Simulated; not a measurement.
**Na started in the widest void in zincblende InP, 65 atoms, charge +1**

Aim: the barrier for an atom's jump, from a relaxed start and a climbing-image band; single points by other levels frame it (PBEsol and HSE06).

Method: density functional theory, PAW datasets, plane waves.

### 1 The system as built

65 atoms (32 In, 32 P, 1 Na); a = 11.756 Å, b = 11.756 Å, c = 11.756 Å, α = 90.00°, β = 90.00°, γ = 90.00°. All atoms were shaken off their sites by about 0.02 Å along each axis. Defect site 1: (0.375, 0.375, 0.375).

Plan of the steps: (2) PBEsol relaxation at the single k point (¼, ¼, ¼), on 1 × NVIDIA GB200 with 8 threads of Arm Neoverse-V2; (3) HSE06 single point at the single k point (¼, ¼, ¼), on 1 × NVIDIA GB200 with 8 threads of Arm Neoverse-V2; (4) PBEsol band at the single k point (¼, ¼, ¼), on 1 × NVIDIA GB200 with 8 threads of Arm Neoverse-V2; (5) HSE06 single point at the single k point (¼, ¼, ¼), on 1 × NVIDIA GB200 with 8 threads of Arm Neoverse-V2.

### 2 PBEsol relaxation in the fixed cell

in.yaml

```yaml
crystal:
  lattice:
    - [11.756020, 0.000000, 0.000000]
    - [0.000000, 11.756020, 0.000000]
    - [0.000000, 0.000000, 11.756020]
  atoms:
    - { symbol: In, position: [0.998309, 0.999140, 0.000800] }
    - { symbol: In, position: [0.000284, 0.998842, 0.497504] }
    - { symbol: In, position: [0.998450, 0.496041, 0.998931] }
    - { symbol: In, position: [0.000441, 0.499970, 0.499929] }
    - { symbol: In, position: [0.499493, 0.999195, 0.997982] }
    - { symbol: In, position: [0.500274, 0.000792, 0.500645] }
    - { symbol: In, position: [0.498317, 0.498125, 0.002077] }
    - { symbol: In, position: [0.499558, 0.500788, 0.498018] }
    - { symbol: In, position: [0.251393, 0.246660, 0.000535] }
    - { symbol: In, position: [0.248079, 0.252738, 0.500992] }
    - { symbol: In, position: [0.250826, 0.747607, 0.997722] }
    - { symbol: In, position: [0.250828, 0.746588, 0.501668] }
    - { symbol: In, position: [0.747852, 0.248509, 0.998757] }
    - { symbol: In, position: [0.750491, 0.247399, 0.497677] }
    - { symbol: In, position: [0.748679, 0.751164, 0.000506] }
    - { symbol: In, position: [0.751811, 0.751101, 0.499966] }
    - { symbol: In, position: [0.252250, 0.997136, 0.248007] }
    - { symbol: In, position: [0.248731, 0.997882, 0.749767] }
    - { symbol: In, position: [0.251120, 0.498200, 0.249259] }
    - { symbol: In, position: [0.248087, 0.499441, 0.747868] }
    - { symbol: In, position: [0.751232, 0.002016, 0.251172] }
    - { symbol: In, position: [0.751219, 0.003898, 0.749764] }
    - { symbol: In, position: [0.748212, 0.501384, 0.251916] }
    - { symbol: In, position: [0.748211, 0.502216, 0.750072] }
    - { symbol: In, position: [0.000322, 0.251896, 0.251827] }
    - { symbol: In, position: [0.998771, 0.251165, 0.751829] }
    - { symbol: In, position: [0.002135, 0.749795, 0.248444] }
    - { symbol: In, position: [0.997238, 0.750434, 0.752313] }
    - { symbol: In, position: [0.500264, 0.252230, 0.246610] }
    - { symbol: In, position: [0.499566, 0.249140, 0.750901] }
    - { symbol: In, position: [0.499634, 0.747961, 0.250216] }
    - { symbol: In, position: [0.502502, 0.750657, 0.751284] }
    - { symbol: P, position: [0.126876, 0.122520, 0.126477] }
    - { symbol: P, position: [0.125961, 0.122868, 0.627098] }
    - { symbol: P, position: [0.124032, 0.622620, 0.124572] }
    - { symbol: P, position: [0.122626, 0.623158, 0.626171] }
    - { symbol: P, position: [0.623536, 0.127722, 0.124836] }
    - { symbol: P, position: [0.623432, 0.123734, 0.625842] }
    - { symbol: P, position: [0.629493, 0.623480, 0.126041] }
    - { symbol: P, position: [0.622084, 0.626352, 0.622097] }
    - { symbol: P, position: [0.375809, 0.376447, 0.123738] }
    - { symbol: P, position: [0.375370, 0.379284, 0.626169] }
    - { symbol: P, position: [0.376434, 0.875087, 0.127235] }
    - { symbol: P, position: [0.375420, 0.875681, 0.625952] }
    - { symbol: P, position: [0.873767, 0.374891, 0.125559] }
    - { symbol: P, position: [0.875116, 0.375095, 0.625402] }
    - { symbol: P, position: [0.871233, 0.873374, 0.125835] }
    - { symbol: P, position: [0.873891, 0.874710, 0.623870] }
    - { symbol: P, position: [0.373628, 0.121895, 0.376057] }
    - { symbol: P, position: [0.374543, 0.125114, 0.874235] }
    - { symbol: P, position: [0.376350, 0.624421, 0.372362] }
    - { symbol: P, position: [0.372515, 0.626078, 0.876122] }
    - { symbol: P, position: [0.880605, 0.124325, 0.373589] }
    - { symbol: P, position: [0.877098, 0.124994, 0.872889] }
    - { symbol: P, position: [0.875737, 0.622845, 0.375312] }
    - { symbol: P, position: [0.875676, 0.623592, 0.875433] }
    - { symbol: P, position: [0.124026, 0.375559, 0.377707] }
    - { symbol: P, position: [0.126596, 0.373681, 0.874501] }
    - { symbol: P, position: [0.125663, 0.875908, 0.371838] }
    - { symbol: P, position: [0.127278, 0.875206, 0.872048] }
    - { symbol: P, position: [0.626212, 0.375125, 0.373696] }
    - { symbol: P, position: [0.627322, 0.376457, 0.872848] }
    - { symbol: P, position: [0.626573, 0.873488, 0.372821] }
    - { symbol: P, position: [0.625758, 0.875569, 0.873162] }
    - { symbol: Na, position: [0.374630, 0.374245, 0.372855] }
  symmetry: { detect: false }
kpoints:
  mp_grid: { grid: [1, 1, 1], shift: [0.25, 0.25, 0.25] }
hamiltonian:
  xc: pbesol
total_charge: 1
scf:
  occupations: { method: fermi_dirac, width: 0.01 }
relax:
  f_tol: 0.03
  max_steps: 80
  escape_saddle: false
  adjacent_minimum: "off"
output:
  forces: true
  eigenvalues: true
  populations: true
  charged_corrections: { epsilon: 12.5 }
```

Launch:

```console
> dft run in.yaml --threads 8 --pin off --max-ram 118750MiB --runs-dir r --events-out ev --progress --plain --backend cuda --devices 0, --max-vram 170GiB
```

Only the run's report was kept, not its log:

| item | value |
| --- | --- |
| plane waves | 31559 |
| k points | 1 |
| bands | 357 |
| electrons | 584 |
| SCF iterations of the last step | 6 |
| free energy (eV) | -201990.7269 |
| E at zero smearing (eV) | -201990.7269 |
| Fermi energy (eV) | 7.507 |
| largest force (eV/Å) | 0.023 on atom 36 |
| monopole term (eV) | 0.139 |

Wall time 3.8 s (1 × NVIDIA GB200 with 8 threads of Arm Neoverse-V2, shared host); peak host memory 2 GiB.

Recorded steps of the relaxation:

| accepted step | energy change (eV) | largest force component (eV/Å) | SCF cycles |
| --- | --- | --- | --- |
| 1 | 0.000 | 1.522 | 6 |
| 2 | -1.223 | 0.217 | 5 |
| 3 | -1.312 | 0.064 | 6 |
| 4 | -1.315 | 0.018 | 6 |

Largest shifts, less the median shift:

| atom | shift (Å) | dx | dy | dz |
| --- | --- | --- | --- | --- |
| In8 | 0.252 | 0.149 | 0.122 | 0.162 |
| In19 | 0.238 | -0.140 | 0.151 | -0.121 |
| In10 | 0.231 | -0.103 | -0.168 | 0.121 |
| In29 | 0.228 | 0.135 | -0.161 | -0.089 |
| P40 | 0.195 | 0.129 | 0.073 | 0.127 |
| P37 | 0.182 | 0.098 | -0.125 | -0.089 |
| P35 | 0.151 | -0.075 | 0.100 | -0.085 |
| P34 | 0.130 | -0.098 | -0.069 | 0.052 |

Neighbours of the placed atom Na65, before and after:

| atom | before (Å) | after (Å) | own shift (Å) |
| --- | --- | --- | --- |
| In19 | 2.519 | 2.773 | 0.242 |
| In10 | 2.554 | 2.774 | 0.230 |
| In29 | 2.538 | 2.775 | 0.227 |
| In8 | 2.556 | 2.780 | 0.250 |
| P51 | 2.941 | 2.909 | 0.039 |
| P42 | 2.979 | 2.911 | 0.069 |
| P61 | 2.958 | 2.911 | 0.041 |
| P41 | 2.929 | 2.918 | 0.042 |

Top filled level 6.693 eV, lowest empty level 8.313 eV: 1.62 eV apart at the single k point (¼, ¼, ¼).

### 3 HSE06 on the final geometry

in.yaml

```yaml
crystal:
  lattice:
    - [11.756020, 0.000000, 0.000000]
    - [0.000000, 11.756020, 0.000000]
    - [0.000000, 0.000000, 11.756020]
  atoms:
    - { symbol: In, position: [0.000581, 0.000243, 0.000311] }
    - { symbol: In, position: [0.997658, 0.997240, 0.497526] }
    - { symbol: In, position: [0.997699, 0.497439, 0.997237] }
    - { symbol: In, position: [0.000880, 0.499711, 0.499830] }
    - { symbol: In, position: [0.497946, 0.997151, 0.997318] }
    - { symbol: In, position: [0.500057, 0.000418, 0.499859] }
    - { symbol: In, position: [0.500138, 0.499720, 0.000660] }
    - { symbol: In, position: [0.512006, 0.511304, 0.511620] }
    - { symbol: In, position: [0.250309, 0.249864, 0.000756] }
    - { symbol: In, position: [0.239081, 0.238615, 0.511078] }
    - { symbol: In, position: [0.251565, 0.752052, 0.997503] }
    - { symbol: In, position: [0.250253, 0.748837, 0.499826] }
    - { symbol: In, position: [0.752458, 0.251174, 0.997408] }
    - { symbol: In, position: [0.749309, 0.249732, 0.499757] }
    - { symbol: In, position: [0.749805, 0.749280, 0.000363] }
    - { symbol: In, position: [0.752844, 0.752439, 0.498015] }
    - { symbol: In, position: [0.250294, 0.000663, 0.249955] }
    - { symbol: In, position: [0.251512, 0.997555, 0.752085] }
    - { symbol: In, position: [0.239029, 0.511141, 0.238794] }
    - { symbol: In, position: [0.250316, 0.499787, 0.748981] }
    - { symbol: In, position: [0.752310, 0.997406, 0.251194] }
    - { symbol: In, position: [0.749790, 0.000423, 0.749408] }
    - { symbol: In, position: [0.749310, 0.499752, 0.249943] }
    - { symbol: In, position: [0.752765, 0.498027, 0.752356] }
    - { symbol: In, position: [0.000917, 0.249978, 0.249934] }
    - { symbol: In, position: [0.997844, 0.251271, 0.752032] }
    - { symbol: In, position: [0.997815, 0.752069, 0.251209] }
    - { symbol: In, position: [0.000725, 0.749458, 0.749499] }
    - { symbol: In, position: [0.511515, 0.238632, 0.238836] }
    - { symbol: In, position: [0.500077, 0.249924, 0.749113] }
    - { symbol: In, position: [0.500046, 0.748925, 0.250005] }
    - { symbol: In, position: [0.498324, 0.752542, 0.752590] }
    - { symbol: P, position: [0.125090, 0.124706, 0.124812] }
    - { symbol: P, position: [0.117464, 0.117128, 0.631314] }
    - { symbol: P, position: [0.117472, 0.631283, 0.117149] }
    - { symbol: P, position: [0.124966, 0.624526, 0.624639] }
    - { symbol: P, position: [0.631675, 0.117228, 0.117088] }
    - { symbol: P, position: [0.624798, 0.124716, 0.624596] }
    - { symbol: P, position: [0.624913, 0.624580, 0.124819] }
    - { symbol: P, position: [0.632858, 0.632730, 0.632657] }
    - { symbol: P, position: [0.374980, 0.374720, 0.126782] }
    - { symbol: P, position: [0.375032, 0.374675, 0.622586] }
    - { symbol: P, position: [0.374851, 0.874393, 0.125596] }
    - { symbol: P, position: [0.374818, 0.874598, 0.623926] }
    - { symbol: P, position: [0.874771, 0.374504, 0.125458] }
    - { symbol: P, position: [0.874918, 0.374543, 0.623796] }
    - { symbol: P, position: [0.874962, 0.874655, 0.123828] }
    - { symbol: P, position: [0.875188, 0.874845, 0.625616] }
    - { symbol: P, position: [0.375099, 0.126730, 0.374794] }
    - { symbol: P, position: [0.374824, 0.125398, 0.874547] }
    - { symbol: P, position: [0.375070, 0.622484, 0.374789] }
    - { symbol: P, position: [0.374939, 0.623794, 0.874785] }
    - { symbol: P, position: [0.874864, 0.125422, 0.374395] }
    - { symbol: P, position: [0.875063, 0.123852, 0.874612] }
    - { symbol: P, position: [0.875069, 0.623822, 0.374626] }
    - { symbol: P, position: [0.875166, 0.625529, 0.874807] }
    - { symbol: P, position: [0.127054, 0.374702, 0.374751] }
    - { symbol: P, position: [0.125939, 0.374372, 0.874440] }
    - { symbol: P, position: [0.125949, 0.874376, 0.374471] }
    - { symbol: P, position: [0.124190, 0.874634, 0.874726] }
    - { symbol: P, position: [0.622950, 0.374654, 0.374747] }
    - { symbol: P, position: [0.624193, 0.374697, 0.874662] }
    - { symbol: P, position: [0.624195, 0.874654, 0.374652] }
    - { symbol: P, position: [0.626059, 0.874846, 0.874867] }
    - { symbol: Na, position: [0.375310, 0.375067, 0.374997] }
  symmetry: { detect: false }
kpoints:
  mp_grid: { grid: [1, 1, 1], shift: [0.25, 0.25, 0.25] }
hamiltonian:
  xc: hse06
total_charge: 1
scf:
  occupations: { method: fermi_dirac, width: 0.01 }
output:
  forces: true
  eigenvalues: true
  populations: true
  charged_corrections: { epsilon: 12.5 }
  eigenstates: { kpoints: [[0.25, 0.25, 0.25]], e_range: [-6.0, 6.0], localisation: true }
```

Launch:

```console
> dft run in.yaml --threads 8 --pin off --max-ram 118750MiB --runs-dir r --events-out ev --progress --plain --backend cuda --devices 0, --max-vram 170GiB
```

From the report of the run (the log itself wasn't saved):

| item | value |
| --- | --- |
| plane waves | 31559 |
| k points | 1 |
| bands | 357 |
| electrons | 584 |
| SCF iterations | 22 |
| outer exchange loops | 2 |
| free energy (eV) | -204966.0619 |
| E at zero smearing (eV) | -204966.0619 |
| Fermi energy (eV) | 7.612 |
| largest force (eV/Å) | 0.067 on atom 40 |
| monopole term (eV) | 0.139 |

Wall time 27 s (1 × NVIDIA GB200 with 8 threads of Arm Neoverse-V2, shared host); peak host memory 4.8 GiB.

Spacing of the frontier levels at the single k point (¼, ¼, ¼): 2.52 eV (6.351 to 8.867 eV).

Frontier states and how far they spread:

| level (eV) | spin | filling | atoms sharing it | main element | its share | largest atom |
| --- | --- | --- | --- | --- | --- | --- |
| -0.43 | both | 2.00 | 43.2 | P | 0.76 | – |
| 0.00 | both | 2.00 | 47.5 | P | 0.79 | – |
| 0.00 | both | 2.00 | 47.5 | P | 0.79 | – |
| 2.52 | both | 0.00 | 44.0 | In | 0.51 | – |
| 2.58 | both | 0.00 | 46.7 | P | 0.50 | – |
| 2.92 | both | 0.00 | 56.7 | In | 0.57 | – |
| 2.92 | both | 0.00 | 56.7 | In | 0.57 | – |
| 2.95 | both | 0.00 | 61.2 | In | 0.55 | – |

Forces by HSE06 reach 0.07 eV/Å at most on these atoms (on P40).

### 4 Elastic band between the two sites

Changes to in.yaml since step 3:

```diff
@@ -75,3 +75,3 @@
 hamiltonian:
-  xc: hse06
+  xc: pbesol
 total_charge: 1
@@ -79,7 +79,72 @@
   occupations: { method: fermi_dirac, width: 0.01 }
-output:
-  forces: true
-  eigenvalues: true
-  populations: true
-  charged_corrections: { epsilon: 12.5 }
-  eigenstates: { kpoints: [[0.25, 0.25, 0.25]], e_range: [-6.0, 6.0], localisation: true }
+neb:
+  images: 5
+  f_tol: 0.06
+  max_iterations: 90
+  relax_end_points: true
+  final_atoms:
+    - { symbol: In, position: [0.000581, 0.000243, 0.000311] }
+    - { symbol: In, position: [0.997658, 0.997240, 0.497526] }
+    - { symbol: In, position: [0.997699, 0.497439, 0.997237] }
+    - { symbol: In, position: [0.000880, 0.499711, 0.499830] }
+    - { symbol: In, position: [0.497946, 0.997151, 0.997318] }
+    - { symbol: In, position: [0.500057, 0.000418, 0.499859] }
+    - { symbol: In, position: [0.500138, 0.499720, 0.000660] }
+    - { symbol: In, position: [0.512006, 0.511304, 0.511620] }
+    - { symbol: In, position: [0.250309, 0.249864, 0.000756] }
+    - { symbol: In, position: [0.239081, 0.238615, 0.511078] }
+    - { symbol: In, position: [0.251565, 0.752052, 0.997503] }
+    - { symbol: In, position: [0.250253, 0.748837, 0.499826] }
+    - { symbol: In, position: [0.752458, 0.251174, 0.997408] }
+    - { symbol: In, position: [0.749309, 0.249732, 0.499757] }
+    - { symbol: In, position: [0.749805, 0.749280, 0.000363] }
+    - { symbol: In, position: [0.752844, 0.752439, 0.498015] }
+    - { symbol: In, position: [0.250294, 0.000663, 0.249955] }
+    - { symbol: In, position: [0.251512, 0.997555, 0.752085] }
+    - { symbol: In, position: [0.239029, 0.511141, 0.238794] }
+    - { symbol: In, position: [0.250316, 0.499787, 0.748981] }
+    - { symbol: In, position: [0.752310, 0.997406, 0.251194] }
+    - { symbol: In, position: [0.749790, 0.000423, 0.749408] }
+    - { symbol: In, position: [0.749310, 0.499752, 0.249943] }
+    - { symbol: In, position: [0.752765, 0.498027, 0.752356] }
+    - { symbol: In, position: [0.000917, 0.249978, 0.249934] }
+    - { symbol: In, position: [0.997844, 0.251271, 0.752032] }
+    - { symbol: In, position: [0.997815, 0.752069, 0.251209] }
+    - { symbol: In, position: [0.000725, 0.749458, 0.749499] }
+    - { symbol: In, position: [0.511515, 0.238632, 0.238836] }
+    - { symbol: In, position: [0.500077, 0.249924, 0.749113] }
+    - { symbol: In, position: [0.500046, 0.748925, 0.250005] }
+    - { symbol: In, position: [0.498324, 0.752542, 0.752590] }
+    - { symbol: P, position: [0.125090, 0.124706, 0.124812] }
+    - { symbol: P, position: [0.117464, 0.117128, 0.631314] }
+    - { symbol: P, position: [0.117472, 0.631283, 0.117149] }
+    - { symbol: P, position: [0.124966, 0.624526, 0.624639] }
+    - { symbol: P, position: [0.631675, 0.117228, 0.117088] }
+    - { symbol: P, position: [0.624798, 0.124716, 0.624596] }
+    - { symbol: P, position: [0.624913, 0.624580, 0.124819] }
+    - { symbol: P, position: [0.632858, 0.632730, 0.632657] }
+    - { symbol: P, position: [0.374980, 0.374720, 0.126782] }
+    - { symbol: P, position: [0.375032, 0.374675, 0.622586] }
+    - { symbol: P, position: [0.374851, 0.874393, 0.125596] }
+    - { symbol: P, position: [0.374818, 0.874598, 0.623926] }
+    - { symbol: P, position: [0.874771, 0.374504, 0.125458] }
+    - { symbol: P, position: [0.874918, 0.374543, 0.623796] }
+    - { symbol: P, position: [0.874962, 0.874655, 0.123828] }
+    - { symbol: P, position: [0.875188, 0.874845, 0.625616] }
+    - { symbol: P, position: [0.375099, 0.126730, 0.374794] }
+    - { symbol: P, position: [0.374824, 0.125398, 0.874547] }
+    - { symbol: P, position: [0.375070, 0.622484, 0.374789] }
+    - { symbol: P, position: [0.374939, 0.623794, 0.874785] }
+    - { symbol: P, position: [0.874864, 0.125422, 0.374395] }
+    - { symbol: P, position: [0.875063, 0.123852, 0.874612] }
+    - { symbol: P, position: [0.875069, 0.623822, 0.374626] }
+    - { symbol: P, position: [0.875166, 0.625529, 0.874807] }
+    - { symbol: P, position: [0.127054, 0.374702, 0.374751] }
+    - { symbol: P, position: [0.125939, 0.374372, 0.874440] }
+    - { symbol: P, position: [0.125949, 0.874376, 0.374471] }
+    - { symbol: P, position: [0.124190, 0.874634, 0.874726] }
+    - { symbol: P, position: [0.622950, 0.374654, 0.374747] }
+    - { symbol: P, position: [0.624193, 0.374697, 0.874662] }
+    - { symbol: P, position: [0.624195, 0.874654, 0.374652] }
+    - { symbol: P, position: [0.626059, 0.874846, 0.874867] }
+    - { symbol: Na, position: [0.500310, 0.500067, 0.249997] }
```

Launch:

```console
> dft run in.yaml --threads 8 --pin off --max-ram 118750MiB --runs-dir r --events-out ev --progress --plain --backend cuda --devices 0, --max-vram 170GiB
```

From the report of the run (the log itself wasn't saved):

| item | value |
| --- | --- |
| plane waves | 31559 |
| k points | 1 |
| bands | 357 |
| electrons | 584 |
| SCF iterations of the last step | 6 |
| free energy (eV) | -201990.0133 |
| E at zero smearing (eV) | -201990.0133 |
| Fermi energy (eV) | 7.504 |
| largest force (eV/Å) | 0.012 on atom 15 |

Run time: 20 s. Hardware: 1 × NVIDIA GB200 with 8 threads of Arm Neoverse-V2, shared host; peak host memory 3 GiB.

The converged band, image by image:

| image | path (Å) | energy (eV) | Na65: x | y | z (Å) |
| --- | --- | --- | --- | --- | --- |
| 0 | 0.00 | 0.000 | 4.413 | 4.410 | 4.410 |
| 1 | 0.47 | 0.148 | 4.615 | 4.611 | 4.209 |
| 2 | 0.95 | 0.517 | 4.871 | 4.867 | 3.952 |
| 3 | 1.42 | 0.714 | 5.136 | 5.132 | 3.685 |
| 4 | 1.92 | 0.480 | 5.417 | 5.413 | 3.402 |
| 5 | 2.42 | 0.024 | 5.687 | 5.683 | 3.131 |
| 6 | 2.92 | -0.146 | 5.879 | 5.875 | 2.938 |

At the highest image the nearest atoms to Na65 are P51 at 2.54 Å, P61 at 2.54 Å, P41 at 2.55 Å, In19 at 2.71 Å, In29 at 2.71 Å.

The barrier read from these images is 0.71 eV, at the single k point (¼, ¼, ¼) in a cell of 65 atoms.

[end of part 1 of 2]
